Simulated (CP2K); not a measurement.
**GFN0-xTB run of Si2H3SF3 ((F)3Si-S-SiH3)**

What is the energy change on altering one bond length of Si2H3SF3 ((F)3Si-S-SiH3) at GFN0-xTB? 

Program for the calculation: CP2K 2026.2.

3 further runs of the same task are left out: 2 that didn't finish, 1 set aside as unsound or not needed.

**1. The system as given**

The species is Si2H3SF3 (9 atoms), meant as a singlet with charge 0. The coordinates come from a GFN2-xTB relaxation.

Bond lengths: Si1–F2 1.586 Å, Si1–F3 1.586 Å, Si1–F4 1.577 Å, Si1–S5 2.086 Å, S5–Si6 2.180 Å, Si6–H7 1.458 Å, Si6–H8 1.452 Å, Si6–H9 1.456 Å. Some angles: F2–Si1–F3 102.7°, F2–Si1–F4 105.8°, F2–Si1–S5 114.4°, F3–Si1–F4 105.9°, F3–Si1–S5 114.6°, F4–Si1–S5 112.5°, Si1–S5–Si6 100.5°, S5–Si6–H7 107.7°, S5–Si6–H8 100.8°, S5–Si6–H9 107.6°.

**2. Energy and gradient at GFN0-xTB**

File gas.inp:

```
&GLOBAL
  PROJECT_NAME gas
  RUN_TYPE ENERGY_FORCE
  PRINT_LEVEL MEDIUM
&END GLOBAL

&FORCE_EVAL
  METHOD QS
  &DFT
    &QS
      METHOD XTB
      EPS_DEFAULT 1.0E-10
      &XTB
        GFN_TYPE 0
        CHECK_ATOMIC_CHARGES F
      &END XTB
    &END QS
    # cluster boundary conditions
    &POISSON
      PERIODIC NONE
      POISSON_SOLVER ANALYTIC
    &END POISSON
    # SCF settings
    &SCF
      SCF_GUESS ATOMIC
      EPS_SCF 1.0E-06
      MAX_SCF 150
      ADDED_MOS 8
      &DIAGONALIZATION
        ALGORITHM STANDARD
      &END DIAGONALIZATION
      &MIXING
        METHOD DIRECT_P_MIXING
        ALPHA 0.4
      &END MIXING
      &SMEAR ON
        METHOD FERMI_DIRAC
        ELECTRONIC_TEMPERATURE [K] 300
      &END SMEAR
    &END SCF
    # extra output
    &PRINT
      &MOMENTS
        PERIODIC F
        REFERENCE COM
        MAX_MOMENT 1
      &END MOMENTS
      &MO ON
        ENERGIES T
        OCCUPATION_NUMBERS T
        NDIGITS 6
        &EACH
          QS_SCF 0
        &END EACH
        ADD_LAST NUMERIC
      &END MO
      &HIRSHFELD OFF
      &END HIRSHFELD
    &END PRINT
  &END DFT
  # atoms, cell and kinds
  &SUBSYS
    &CELL
      ABC 12.6 12.2 11.4
      PERIODIC NONE
    &END CELL
    &COORD
      Si     0.993670    -1.073660     0.594400
      F      0.951780    -0.181390     1.905220
      F      2.245150    -0.489770    -0.185460
      F      1.417290    -2.516130     1.071520
      S     -0.782920    -1.085540    -0.498760
      Si    -1.145370     1.056050    -0.688020
      H     -0.003400     1.639870    -1.380880
      H     -2.366800     1.056430    -1.473110
      H     -1.309390     1.594130     0.655090
    &END COORD
    &TOPOLOGY
      &CENTER_COORDINATES
      &END CENTER_COORDINATES
    &END TOPOLOGY
  &END SUBSYS
  # extra output
  &PRINT
    &FORCES ON
    &END FORCES
  &END PRINT
&END FORCE_EVAL
```

Command:

```
$ OMP_NUM_THREADS=1 cp2k.psmp -i gas.inp > gas.out 2>&1
```

The log of the run:

```text
CP2K| version string:                                       CP2K version 2026.2
[...]
 GLOBAL| Method name                                                        CP2K
[...]
 GLOBAL| Run type                                                   ENERGY_FORCE
[...]
                             - Atoms:                                          9
[...]
                             - Spherical basis functions:                     45
[...]
 Number of electrons:                                                         38
[...]
  Fermi energy:                                                -0.28172411655921
[...]
 TB_DIPOLE| Moment [Debye]         -0.88618451       2.24485705      -0.49074634
 TB_DIPOLE| Derivative [a.u.]       0.00000000       0.00000000       0.00000000
[...]
 ENERGY| Total FORCE_EVAL ( QS ) energy [hartree]            -20.321083892350916
 FORCES| Atomic forces [hartree/bohr]
 FORCES|   Atom     x               y               z               |f|
 FORCES|      1 -2.78143311E-02  3.66605484E-03 -1.73174141E-02   3.29692251E-02
 FORCES|      2  2.82973299E-04  1.14816180E-02  1.83367390E-02   2.16366269E-02
 FORCES|      3  1.77617978E-02  7.32481845E-03 -1.01611779E-02   2.17343958E-02
 FORCES|      4  7.62547749E-03 -2.29079849E-02  7.92847855E-03   2.54122894E-02
 FORCES|      5  7.16334445E-04  1.46092623E-02  6.25087069E-04   1.46401644E-02
 FORCES|      6  5.17584815E-03 -2.25874126E-02  2.26423057E-03   2.32831989E-02
 FORCES|      7 -2.88553175E-03  2.11647865E-03  8.63603103E-04   3.68124784E-03
 FORCES|      8 -2.54249390E-04  3.86346970E-03 -1.64559704E-05   3.87186153E-03
 FORCES|      9 -6.08318852E-04  2.43369554E-03 -2.52309031E-03   3.55793627E-03
 FORCES| Sum    -1.77267055E-16  1.87350135E-16  8.06646416E-17
 FORCES| Total atomic force                                       2.70241497E-16
[...]
```

Wall time 0.44 s (1 thread of Arm Neoverse N1, shared host); peak memory 0.14 GiB.

**3. The distorted shape at the same level**

File calc.inp:

```
&GLOBAL
  PROJECT calc
  RUN_TYPE ENERGY_FORCE
  PRINT_LEVEL MEDIUM
&END

&FORCE_EVAL
  METHOD QS
  &DFT
    CHARGE 0
    MULTIPLICITY 1
    &QS
      METHOD XTB
      EPS_DEFAULT 1.0E-10
      &XTB
        GFN_TYPE 0
        CHECK_ATOMIC_CHARGES F
      &END
    &END
    &POISSON
      PERIODIC NONE
      POISSON_SOLVER ANALYTIC
    &END
    &SCF
      SCF_GUESS ATOMIC
      EPS_SCF 1.0E-06
      MAX_SCF 150
      ADDED_MOS 8
      &DIAGONALIZATION
        ALGORITHM STANDARD
      &END
      &MIXING
        METHOD DIRECT_P_MIXING
        ALPHA 0.4
      &END
      &SMEAR ON
        METHOD FERMI_DIRAC
        ELECTRONIC_TEMPERATURE [K] 300
      &END
    &END
    &PRINT
      &MOMENTS
        PERIODIC F
        REFERENCE COM
        MAX_MOMENT 1
      &END
      &MO ON
        ENERGIES T
        OCCUPATION_NUMBERS T
        NDIGITS 6
        &EACH
          QS_SCF 0
        &END
        ADD_LAST NUMERIC
      &END
      &HIRSHFELD OFF
      &END
    &END
  &END
  &SUBSYS
    &CELL
      ABC [angstrom] 13 12.2 11.7
      PERIODIC NONE
    &END
    &COORD
      Si     1.421189    -1.073793     0.869193
      F      1.379299    -0.181523     2.180013
      F      2.672669    -0.489903     0.089333
      F      1.844809    -2.516263     1.346313
      S     -0.355401    -1.085673    -0.223967
      Si    -0.717851     1.055917    -0.413227
      H      0.424119     1.639737    -1.106087
      H     -2.366800     1.056430    -1.473110
      H     -0.881871     1.593997     0.929883
    &END
    &TOPOLOGY
      &CENTER_COORDINATES
      &END
    &END
  &END
  &PRINT
    &FORCES ON
    &END
  &END
&END
```

Command:

```
$ OMP_NUM_THREADS=1 cp2k.psmp -i calc.inp -o calc.out
```

The log of the run:

```text
CP2K| version string:                                       CP2K version 2026.2
[...]
 GLOBAL| Method name                                                        CP2K
[...]
 GLOBAL| Run type                                                   ENERGY_FORCE
[...]
                             - Atoms:                                          9
[...]
                             - Spherical basis functions:                     45
[...]
 Number of electrons:                                                         38
[...]
  Fermi energy:                                                -0.31153316534997
[...]
 TB_DIPOLE| Moment [Debye]          1.56725728       2.05336319       1.07996561
 TB_DIPOLE| Derivative [a.u.]       0.00000000       0.00000000       0.00000000
[...]
 ENERGY| Total FORCE_EVAL ( QS ) energy [hartree]            -20.289437116502466
 FORCES| Atomic forces [hartree/bohr]
 FORCES|   Atom     x               y               z               |f|
 FORCES|      1 -2.72837585E-02  4.03911333E-03 -1.69845278E-02   3.23912349E-02
 FORCES|      2  2.72243432E-04  1.14488342E-02  1.83208264E-02   2.16056150E-02
 FORCES|      3  1.77130135E-02  7.30233514E-03 -1.01710221E-02   2.16915798E-02
 FORCES|      4  7.42608715E-03 -2.27450218E-02  7.77969373E-03   2.51596189E-02
 FORCES|      5 -3.60941406E-03  1.70426639E-02 -2.05951335E-03   1.75420026E-02
 FORCES|      6 -1.42752313E-02 -2.29446801E-02 -1.02542101E-02   2.89031037E-02
 FORCES|      7 -8.68303919E-03  1.76212348E-03 -1.60607483E-03   9.00442808E-03
 FORCES|      8  3.37025491E-02  1.97391680E-03  2.17360915E-02   4.01524076E-02
 FORCES|      9 -5.26245011E-03  2.12071514E-03 -6.76126341E-03   8.82640905E-03
 FORCES| Sum     2.15105711E-16  3.64291930E-17  6.93889390E-17
 FORCES| Total atomic force                                       2.28937498E-16
[...]
```

It took 0.42 s on 1 thread of Arm Neoverse N1, shared host; peak memory 0.14 GiB.

**4. Summary of results**

Level: GFN0-xTB.

| quantity | value |
| --- | --- |
| first shape: total energy | -20.32108 Eh |
| first shape: dipole moment (from atomic charges alone) | 2.46 D |
| first shape: HOMO energy | -11.56 eV |
| first shape: LUMO energy | -6.79 eV |
| first shape: HOMO–LUMO gap | 4.78 eV |
| first shape: dispersion energy | -8.26 kJ/mol |
| first shape: largest force on an atom | 1.695 eV/Å |
| distorted shape: total energy | -20.28944 Eh |
| distorted shape: dipole moment (from atomic charges alone) | 2.80 D |
| distorted shape: HOMO energy | -11.57 eV |
| distorted shape: LUMO energy | -7.60 eV |
| distorted shape: HOMO–LUMO gap | 3.97 eV |
| distorted shape: dispersion energy | -8.92 kJ/mol |
| distorted shape: largest force on an atom | 2.065 eV/Å |
| energy change with the Si6–H8 bond stretched from 1.452 to 1.960 Å | 0.861 eV |

In words: With the Si6–H8 bond stretched from 1.452 to 1.960 Å the energy rises by 0.86 eV (83.1 kJ/mol). The first shape isn't relaxed at this level, so the change isn't measured from a minimum. The largest force (first shape) is 1.70 eV/Å: the shape isn't a stationary point for this species at this level. The dipole (first shape) comes from point charges on the atoms alone, without atomic dipoles, so it is partial. The dipole (distorted shape) comes from point charges on the atoms alone, without atomic dipoles, so it is partial.
